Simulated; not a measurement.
**CH5NOSeSi: geometry optimisation**

Program: an electronic-structure code. Level of theory: RKS PBE0-D4/def2-SVP. These are calculated values, not measurements.

## (1) The system as given

SMILES `NC1O[SiH2][Se]1`, 10 atoms, charge 0, spin multiplicity 1.

Atoms are counted from 1 here; the program's logs count them from 0.

Bond lengths: N1–C2 1.402 Å, N1–H6 1.027 Å, N1–H7 1.027 Å, C2–O3 1.445 Å, C2–Se5 2.064 Å, C2–H8 1.109 Å, O3–Si4 1.706 Å, Si4–Se5 2.283 Å, Si4–H9 1.505 Å, Si4–H10 1.504 Å. Angles: C2–N1–H6 112.2°, C2–N1–H7 112.2°, H6–N1–H7 110.0°, N1–C2–O3 116.1°, N1–C2–Se5 111.4°, N1–C2–H8 109.8°, O3–C2–Se5 101.8°, O3–C2–H8 109.4°, Se5–C2–H8 107.8°, C2–O3–Si4 102.8°, O3–Si4–Se5 85.9°, O3–Si4–H9 112.9°, O3–Si4–H10 112.9°, Se5–Si4–H9 118.2°, Se5–Si4–H10 116.8°, H9–Si4–H10 108.5°, C2–Se5–Si4 69.0°.

As a file:

```
N    -1.0851   -1.3449    0.7235
C    -0.4209   -0.6382   -0.2896
O     0.9488   -0.2674   -0.0144
Si    0.9550    1.4110   -0.3172
Se   -1.2975    1.2001   -0.6222
H    -0.7653   -2.3189    0.7912
H    -1.0009   -0.8832    1.6368
H    -0.4638   -1.2110   -1.2385
H     1.4424    2.2155    0.8573
H     1.7704    1.7858   -1.5241
```

## (2) Relaxation

Input file input.yaml:

```yaml
crystal:
  periodic: [false, false, false]
  atoms:
    - { symbol: "N", position_ang: [-1.085103, -1.344852, 0.723507] }
    - { symbol: C, position_ang: [-0.420917, -0.638193, -0.289616] }
    - { symbol: O, position_ang: [0.948766, -0.267422, -0.014361] }
    - { symbol: Si, position_ang: [0.954991, 1.411024, -0.317203] }
    - { symbol: Se, position_ang: [-1.297481, 1.200086, -0.622162] }
    - { symbol: H, position_ang: [-0.765334, -2.318888, 0.791162] }
    - { symbol: H, position_ang: [-1.000882, -0.883213, 1.636774] }
    - { symbol: H, position_ang: [-0.463784, -1.211002, -1.238471] }
    - { symbol: H, position_ang: [1.442447, 2.215504, 0.857329] }
    - { symbol: H, position_ang: [1.770398, 1.785756, -1.524059] }
basis:
  gaussian: { orbitals: def2-SVP }
hamiltonian:
  xc: pbe0
  dispersion: d4
output:
  forces: true
relax:
  f_tol: 0.003
  max_steps: 120
```

Run with:

```bash
$ dft run input.yaml --threads 1 --pin off --max-ram 2560MiB --backend cpu --events-out ev --progress --plain --runs-dir out
```

Q: Estimate wall time and peak memory on 1 thread of Arm Neoverse V1, shared host.

About 67 s, with a peak of 0.3 GiB.
